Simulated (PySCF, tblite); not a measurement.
# BGeH₁₀O₃Si₂ radical, an adsorbate on a surface model as drawn (Ge site with back bonds O[SiH3], O[SiH3], O): infrared bands and interaction energy, part 2 of 3

tblite 0.8.0 and PySCF 2.14.0. Atoms count from 0, parts from 1.

## Step 5: Interaction energy: B3LYP-D3(BJ)/def2-SVP

Job settings and geometry (Å):

```
{"job": {"kind": "inter", "xc": "B3LYP", "basis": "def2-SVP", "disp": "d3bj"}, "charge": 0, "multiplicity": 2, "parts": [{"atoms": "0-12", "charge": 0, "multiplicity": 2}, {"atoms": "13-16", "charge": 0, "multiplicity": 1}]}
Ge    -0.716320     0.068936    -1.533682
O      0.950204     0.266612    -1.021600
Si     1.885308     0.972970     0.107711
O     -1.580775    -0.649330    -0.148953
Si    -2.072491    -0.266405     1.352616
O     -0.635225    -1.228984    -2.717217
H      1.407040     2.329900     0.394788
H      3.188075     0.966994    -0.554406
H      1.846166     0.156479     1.324241
H     -2.576780    -1.569903     1.788108
H     -0.953187     0.220360     2.163010
H     -3.125763     0.746952     1.263530
H     -1.367536    -1.845855    -2.695951
B     -1.624213     1.987484    -2.092871
H     -2.730932     1.633811    -2.303314
H     -1.449887     2.626896    -1.116675
H     -0.955856     2.245924    -3.030848
```

Method: B3LYP-D3(BJ)/def2-SVP interaction energy, counterpoise and uncorrected, gas phase.

The program printed:

```text
part 1, own basis, geometry of the cluster
coarse grid: 53088 points
cycle   1  E = -2885.0609527025  dE =  8.515e-02  |g| = 9.869e-01  |ddm| = 2.633e+00
cycle   2  E = -2883.9953027357  dE =  1.066e+00  |g| = 1.886e+00  |ddm| = 2.269e+00
cycle   3  E = -2885.4194734845  dE = -1.424e+00  |g| = 8.183e-02  |ddm| = 1.670e+00
cycle   4  E = -2885.4220304143  dE = -2.557e-03  |g| = 5.615e-02  |ddm| = 1.440e-01
cycle   5  E = -2885.4228479215  dE = -8.175e-04  |g| = 2.409e-02  |ddm| = 5.113e-02
cycle   6  E = -2885.4230752250  dE = -2.273e-04  |g| = 5.881e-03  |ddm| = 2.191e-02
cycle   7  E = -2885.4230871907  dE = -1.197e-05  |g| = 1.268e-03  |ddm| = 5.176e-03
cycle   8  E = -2885.4230876760  dE = -4.853e-07  |g| = 9.731e-04  |ddm| = 2.077e-03
final grid: 108120 points
cycle   9  E = -2885.4230804047  dE =  9.974e-07  |g| = 1.933e-03  |ddm| = 2.303e-03
cycle  10  E = -2885.4230758648  dE =  4.540e-06  |g| = 3.928e-03  |ddm| = 4.450e-03
cycle  11  E = -2885.4230818595  dE = -5.995e-06  |g| = 8.737e-05  |ddm| = 2.976e-03
cycle  12  E = -2885.4230818625  dE = -2.990e-09  |g| = 3.873e-05  |ddm| = 1.007e-04
cycle  13  E = -2885.4230818631  dE = -6.776e-10  |g| = 1.805e-05  |ddm| = 4.797e-05
converged SCF energy = -2885.4230818631

part 2, own basis, geometry of the cluster
coarse grid: 2952 points
cycle   1  E = -26.5682090099  dE = -2.158e-01  |g| = 1.007e-01  |ddm| = 1.594e+00
cycle   2  E = -26.5721196599  dE = -3.911e-03  |g| = 3.669e-02  |ddm| = 1.851e-01
cycle   3  E = -26.5726779499  dE = -5.583e-04  |g| = 6.447e-03  |ddm| = 4.386e-02
cycle   4  E = -26.5726931131  dE = -1.516e-05  |g| = 1.309e-03  |ddm| = 9.201e-03
cycle   5  E = -26.5726937384  dE = -6.253e-07  |g| = 2.102e-04  |ddm| = 1.800e-03
final grid: 27328 points
cycle   6  E = -26.5793281915  dE = -8.145e-06  |g| = 1.233e-03  |ddm| = 8.429e-03
cycle   7  E = -26.5793285308  dE = -3.394e-07  |g| = 7.779e-04  |ddm| = 2.440e-03
cycle   8  E = -26.5793287628  dE = -2.320e-07  |g| = 2.500e-05  |ddm| = 9.957e-04
cycle   9  E = -26.5793287631  dE = -2.883e-10  |g| = 3.423e-06  |ddm| = 4.201e-05
converged SCF energy = -26.5793287631

part 1, own basis, relaxed alone
coarse grid: 53088 points
cycle   1  E = -2885.0500710194  dE =  1.309e-02  |g| = 9.934e-01  |ddm| = 2.610e+00
cycle   2  E = -2883.8913961622  dE =  1.159e+00  |g| = 1.936e+00  |ddm| = 2.337e+00
cycle   3  E = -2885.4173072498  dE = -1.526e+00  |g| = 8.449e-02  |ddm| = 1.733e+00
cycle   4  E = -2885.4204120348  dE = -3.105e-03  |g| = 5.425e-02  |ddm| = 1.550e-01
cycle   5  E = -2885.4211998681  dE = -7.878e-04  |g| = 2.712e-02  |ddm| = 5.265e-02
cycle   6  E = -2885.4214893139  dE = -2.894e-04  |g| = 6.196e-03  |ddm| = 2.478e-02
cycle   7  E = -2885.4215040878  dE = -1.477e-05  |g| = 1.271e-03  |ddm| = 5.571e-03
cycle   8  E = -2885.4215050546  dE = -9.667e-07  |g| = 5.205e-04  |ddm| = 2.353e-03
final grid: 108120 points
cycle   9  E = -2885.4214945721  dE = -2.314e-08  |g| = 7.065e-04  |ddm| = 1.392e-03
cycle  10  E = -2885.4214941545  dE =  4.177e-07  |g| = 1.277e-03  |ddm| = 1.662e-03
cycle  11  E = -2885.4214947661  dE = -6.116e-07  |g| = 1.564e-04  |ddm| = 1.034e-03
cycle  12  E = -2885.4214947761  dE = -1.001e-08  |g| = 2.504e-05  |ddm| = 1.581e-04
cycle  13  E = -2885.4214947767  dE = -5.743e-10  |g| = 1.629e-05  |ddm| = 5.085e-05
converged SCF energy = -2885.4214947767

part 2, own basis, relaxed alone
coarse grid: 2952 points
cycle   1  E = -26.5778271734  dE = -2.140e-01  |g| = 8.636e-02  |ddm| = 1.600e+00
cycle   2  E = -26.5809377966  dE = -3.111e-03  |g| = 3.126e-02  |ddm| = 1.901e-01
cycle   3  E = -26.5813359668  dE = -3.982e-04  |g| = 9.464e-03  |ddm| = 5.261e-02
cycle   4  E = -26.5813704568  dE = -3.449e-05  |g| = 4.308e-04  |ddm| = 1.258e-02
cycle   5  E = -26.5813705205  dE = -6.370e-08  |g| = 6.163e-06  |ddm| = 6.203e-04
final grid: 27328 points
cycle   6  E = -26.5876715148  dE = -8.364e-06  |g| = 1.262e-03  |ddm| = 8.677e-03
cycle   7  E = -26.5876718838  dE = -3.690e-07  |g| = 7.619e-04  |ddm| = 2.478e-03
cycle   8  E = -26.5876721038  dE = -2.200e-07  |g| = 2.521e-05  |ddm| = 9.730e-04
cycle   9  E = -26.5876721041  dE = -2.992e-10  |g| = 2.498e-06  |ddm| = 4.278e-05
converged SCF energy = -26.5876721041

cluster
final grid: 135448 points
cycle   1  E = -2912.0149967955  dE = -7.121e-02  |g| = 1.514e-01  |ddm| = 1.111e+00
cycle   2  E = -2912.0026200918  dE =  1.238e-02  |g| = 2.383e-01  |ddm| = 3.780e-01
cycle   3  E = -2912.0297808995  dE = -2.716e-02  |g| = 3.495e-02  |ddm| = 2.277e-01
cycle   4  E = -2912.0303494307  dE = -5.685e-04  |g| = 7.567e-03  |ddm| = 4.209e-02
cycle   5  E = -2912.0304049722  dE = -5.554e-05  |g| = 2.460e-03  |ddm| = 1.838e-02
cycle   6  E = -2912.0304082168  dE = -3.245e-06  |g| = 1.831e-03  |ddm| = 4.977e-03
cycle   7  E = -2912.0304096407  dE = -1.424e-06  |g| = 5.722e-04  |ddm| = 2.074e-03
cycle   8  E = -2912.0304098692  dE = -2.285e-07  |g| = 1.564e-04  |ddm| = 8.863e-04
cycle   9  E = -2912.0304098958  dE = -2.653e-08  |g| = 7.258e-05  |ddm| = 3.640e-04
cycle  10  E = -2912.0304098978  dE = -2.023e-09  |g| = 7.673e-05  |ddm| = 1.527e-04
cycle  11  E = -2912.0304099005  dE = -2.659e-09  |g| = 1.037e-05  |ddm| = 8.091e-05
cycle  12  E = -2912.0304099005  dE = -7.822e-11  |g| = 7.583e-06  |ddm| = 1.979e-05
converged SCF energy = -2912.0304099005

part 1 in the basis of the cluster
final grid: 135448 points
cycle   1  E = -2885.4262332659  dE = -3.143e-03  |g| = 5.456e-03  |ddm| = 6.263e-01
cycle   2  E = -2885.4262360453  dE = -2.779e-06  |g| = 7.842e-03  |ddm| = 4.389e-02
cycle   3  E = -2885.4262593083  dE = -2.326e-05  |g| = 1.012e-03  |ddm| = 7.775e-03
cycle   4  E = -2885.4262598566  dE = -5.483e-07  |g| = 4.736e-04  |ddm| = 3.338e-03
cycle   5  E = -2885.4262599149  dE = -5.835e-08  |g| = 6.582e-05  |ddm| = 5.808e-04
cycle   6  E = -2885.4262599194  dE = -4.434e-09  |g| = 3.630e-05  |ddm| = 1.703e-04
cycle   7  E = -2885.4262599201  dE = -7.358e-10  |g| = 2.367e-05  |ddm| = 6.693e-05
converged SCF energy = -2885.4262599201

part 2 in the basis of the cluster
final grid: 135448 points
cycle   1  E = -26.5797968841  dE = -4.779e-04  |g| = 1.917e-03  |ddm| = 1.370e-01
cycle   2  E = -26.5797986705  dE = -1.786e-06  |g| = 6.774e-04  |ddm| = 7.176e-03
cycle   3  E = -26.5797988417  dE = -1.712e-07  |g| = 1.033e-04  |ddm| = 7.605e-04
cycle   4  E = -26.5797988468  dE = -5.066e-09  |g| = 1.387e-05  |ddm| = 2.094e-04
cycle   5  E = -26.5797988469  dE = -6.820e-11  |g| = 2.848e-06  |ddm| = 2.145e-05
converged SCF energy = -26.5797988469

Interaction energy (kcal/mol)
  counterpoise      -18.857
  uncorrected       -21.147
  dispersion part    -3.576
  deformation         4.359
  binding           -14.498

Decomposition of the uncorrected value (kcal/mol)
  electrostatic     -21.218
  Pauli              58.004
  orbital           -54.358
  dispersion         -3.576

Charge of each part in the cluster: 0.082 -0.082
```

It took 2.5 min on 1 thread of Intel Xeon Platinum 8375C at 2.90GHz, shared host; peak memory 0.75 GiB.

In short: -18.86 kcal/mol with counterpoise, basis-set superposition error 2.29.

At this geometry Ge0 and B13 of different parts are bonded (2.19 Å), so this energy is that of a chemical bond rather than of a weak contact.

## Step 6: Counterpoise and decomposition: X3LYP-D3(BJ)/6-31G*

Same as in step 5 but for these lines:

```diff
@@ -1,2 +1,2 @@
-{"job": {"kind": "inter", "xc": "B3LYP", "basis": "def2-SVP", "disp": "d3bj"}, "charge": 0, "multiplicity": 2, "parts": [{"atoms": "0-12", "charge": 0, "multiplicity": 2}, {"atoms": "13-16", "charge": 0, "multiplicity": 1}]}
+{"job": {"kind": "inter", "xc": "X3LYP", "basis": "6-31G*", "disp": "d3bj", "scf": {"level_shift": 0.3, "conv": 1e-06}}, "charge": 0, "multiplicity": 2, "parts": [{"atoms": "0-12", "charge": 0, "multiplicity": 2}, {"atoms": "13-16", "charge": 0, "multiplicity": 1}]}
 Ge    -0.716320     0.068936    -1.533682
```

Method: X3LYP-D3(BJ)/6-31G* interaction energy, counterpoise and uncorrected, gas phase.

The program printed:

```text
part 1, own basis, geometry of the cluster
final grid: 108120 points
cycle   1  E = -2885.1144694800  dE =  9.125e-02  |g| = 8.938e-01  |ddm| = 2.425e+00
cycle   2  E = -2885.1487048645  dE = -3.424e-02  |g| = 9.273e-01  |ddm| = 1.216e+00
cycle   3  E = -2885.4130975578  dE = -2.644e-01  |g| = 2.247e-01  |ddm| = 3.910e-01
cycle   4  E = -2885.4337100941  dE = -2.061e-02  |g| = 5.045e-02  |ddm| = 1.452e-01
cycle   5  E = -2885.4348216907  dE = -1.112e-03  |g| = 1.085e-02  |ddm| = 5.244e-02
cycle   6  E = -2885.4349508001  dE = -1.291e-04  |g| = 4.579e-03  |ddm| = 2.216e-02
cycle   7  E = -2885.4349880579  dE = -3.726e-05  |g| = 2.158e-03  |ddm| = 1.270e-02
cycle   8  E = -2885.4349997742  dE = -1.172e-05  |g| = 1.505e-03  |ddm| = 7.614e-03
cycle   9  E = -2885.4350040635  dE = -4.289e-06  |g| = 7.745e-04  |ddm| = 4.337e-03
cycle  10  E = -2885.4350056242  dE = -1.561e-06  |g| = 4.047e-04  |ddm| = 2.702e-03
cycle  11  E = -2885.4350061411  dE = -5.169e-07  |g| = 2.361e-04  |ddm| = 1.541e-03
level shift removed, Fock matrix diagonalised once more
converged SCF energy = -2885.4350061411

part 2, own basis, geometry of the cluster
final grid: 27328 points
cycle   1  E = -26.5724961301  dE = -2.207e-01  |g| = 1.291e-01  |ddm| = 1.322e+00
cycle   2  E = -26.5788890830  dE = -6.393e-03  |g| = 3.096e-02  |ddm| = 1.380e-01
cycle   3  E = -26.5793810032  dE = -4.919e-04  |g| = 9.562e-03  |ddm| = 4.624e-02
cycle   4  E = -26.5794480235  dE = -6.702e-05  |g| = 3.368e-03  |ddm| = 2.234e-02
cycle   5  E = -26.5794575620  dE = -9.538e-06  |g| = 1.213e-03  |ddm| = 1.007e-02
cycle   6  E = -26.5794588836  dE = -1.322e-06  |g| = 4.403e-04  |ddm| = 3.863e-03
cycle   7  E = -26.5794590608  dE = -1.771e-07  |g| = 1.648e-04  |ddm| = 1.438e-03
level shift removed, Fock matrix diagonalised once more
converged SCF energy = -26.5794590608

part 1, own basis, relaxed alone
final grid: 108120 points
cycle   1  E = -2885.1087702160  dE =  1.291e-02  |g| = 8.976e-01  |ddm| = 2.400e+00
cycle   2  E = -2885.1405004484  dE = -3.173e-02  |g| = 9.374e-01  |ddm| = 1.226e+00
cycle   3  E = -2885.4106870343  dE = -2.702e-01  |g| = 2.309e-01  |ddm| = 3.908e-01
cycle   4  E = -2885.4323969929  dE = -2.171e-02  |g| = 5.194e-02  |ddm| = 1.478e-01
cycle   5  E = -2885.4335742353  dE = -1.177e-03  |g| = 1.095e-02  |ddm| = 5.216e-02
cycle   6  E = -2885.4336976168  dE = -1.234e-04  |g| = 4.336e-03  |ddm| = 2.067e-02
cycle   7  E = -2885.4337295962  dE = -3.198e-05  |g| = 2.145e-03  |ddm| = 1.118e-02
cycle   8  E = -2885.4337390149  dE = -9.419e-06  |g| = 1.390e-03  |ddm| = 6.354e-03
cycle   9  E = -2885.4337423944  dE = -3.380e-06  |g| = 6.942e-04  |ddm| = 3.591e-03
cycle  10  E = -2885.4337436033  dE = -1.209e-06  |g| = 3.617e-04  |ddm| = 2.206e-03
cycle  11  E = -2885.4337440223  dE = -4.189e-07  |g| = 2.158e-04  |ddm| = 1.270e-03
level shift removed, Fock matrix diagonalised once more
converged SCF energy = -2885.4337440223

part 2, own basis, relaxed alone
final grid: 27328 points
cycle   1  E = -26.5826138591  dE = -2.194e-01  |g| = 1.193e-01  |ddm| = 1.323e+00
cycle   2  E = -26.5879285814  dE = -5.315e-03  |g| = 2.823e-02  |ddm| = 1.246e-01
cycle   3  E = -26.5883187432  dE = -3.902e-04  |g| = 8.644e-03  |ddm| = 4.350e-02
cycle   4  E = -26.5883667557  dE = -4.801e-05  |g| = 2.713e-03  |ddm| = 2.064e-02
cycle   5  E = -26.5883726083  dE = -5.853e-06  |g| = 9.135e-04  |ddm| = 8.939e-03
cycle   6  E = -26.5883733005  dE = -6.922e-07  |g| = 3.155e-04  |ddm| = 3.380e-03
level shift removed, Fock matrix diagonalised once more
converged SCF energy = -26.5883733005

cluster
final grid: 135448 points
cycle   1  E = -2912.0213486514  dE = -6.147e-02  |g| = 9.582e-02  |ddm| = 5.662e-01
cycle   2  E = -2912.0351994558  dE = -1.385e-02  |g| = 5.524e-02  |ddm| = 2.688e-01
cycle   3  E = -2912.0393094915  dE = -4.110e-03  |g| = 3.556e-02  |ddm| = 1.433e-01
cycle   4  E = -2912.0409347565  dE = -1.625e-03  |g| = 1.374e-02  |ddm| = 8.765e-02
cycle   5  E = -2912.0413313305  dE = -3.966e-04  |g| = 6.349e-03  |ddm| = 4.532e-02
cycle   6  E = -2912.0414404187  dE = -1.091e-04  |g| = 3.729e-03  |ddm| = 2.428e-02
cycle   7  E = -2912.0414729359  dE = -3.252e-05  |g| = 1.826e-03  |ddm| = 1.174e-02
cycle   8  E = -2912.0414839878  dE = -1.105e-05  |g| = 1.151e-03  |ddm| = 6.238e-03
cycle   9  E = -2912.0414883341  dE = -4.346e-06  |g| = 7.491e-04  |ddm| = 3.487e-03
cycle  10  E = -2912.0414904022  dE = -2.068e-06  |g| = 5.047e-04  |ddm| = 2.193e-03
cycle  11  E = -2912.0414915379  dE = -1.136e-06  |g| = 3.857e-04  |ddm| = 1.528e-03
cycle  12  E = -2912.0414921498  dE = -6.119e-07  |g| = 3.153e-04  |ddm| = 1.090e-03
level shift removed, Fock matrix diagonalised once more
converged SCF energy = -2912.0414921498

part 1 in the basis of the cluster
final grid: 135448 points
cycle   1  E = -2885.4383018601  dE = -3.285e-03  |g| = 1.609e-02  |ddm| = 3.040e-01
cycle   2  E = -2885.4386537878  dE = -3.519e-04  |g| = 5.981e-03  |ddm| = 9.143e-02
cycle   3  E = -2885.4387092747  dE = -5.549e-05  |g| = 3.785e-03  |ddm| = 3.350e-02
cycle   4  E = -2885.4387222217  dE = -1.295e-05  |g| = 1.053e-03  |ddm| = 1.120e-02
cycle   5  E = -2885.4387246391  dE = -2.417e-06  |g| = 5.780e-04  |ddm| = 4.415e-03
cycle   6  E = -2885.4387252260  dE = -5.870e-07  |g| = 2.735e-04  |ddm| = 1.773e-03
level shift removed, Fock matrix diagonalised once more
converged SCF energy = -2885.4387252260

part 2 in the basis of the cluster
final grid: 135448 points
cycle   1  E = -26.5803969669  dE = -9.447e-04  |g| = 1.256e-02  |ddm| = 1.019e-01
cycle   2  E = -26.5805214818  dE = -1.245e-04  |g| = 5.031e-03  |ddm| = 2.934e-02
cycle   3  E = -26.5805441573  dE = -2.268e-05  |g| = 1.913e-03  |ddm| = 1.152e-02
cycle   4  E = -26.5805476534  dE = -3.496e-06  |g| = 7.499e-04  |ddm| = 3.816e-03
cycle   5  E = -26.5805481917  dE = -5.383e-07  |g| = 2.926e-04  |ddm| = 1.382e-03
level shift removed, Fock matrix diagonalised once more
converged SCF energy = -26.5805481917

Interaction energy (kcal/mol)
  counterpoise      -17.510
  uncorrected       -20.525
  dispersion part    -3.568
  deformation         4.860
  binding           -12.651

Decomposition of the uncorrected value (kcal/mol)
  electrostatic     -20.779
  Pauli              55.034
  orbital           -51.212
  dispersion         -3.568

Charge of each part in the cluster: 0.078 -0.078
```

Run time: 2.3 min. Hardware: 1 thread of Intel Xeon Platinum 8375C at 2.90GHz, shared host; peak memory 0.71 GiB.

Counterpoise interaction energy: -17.51 kcal/mol.

At this geometry Ge0 and B13 of different parts are bonded (2.19 Å), so this energy is that of a chemical bond rather than of a weak contact.

(Part 2 of 3 ends here.)
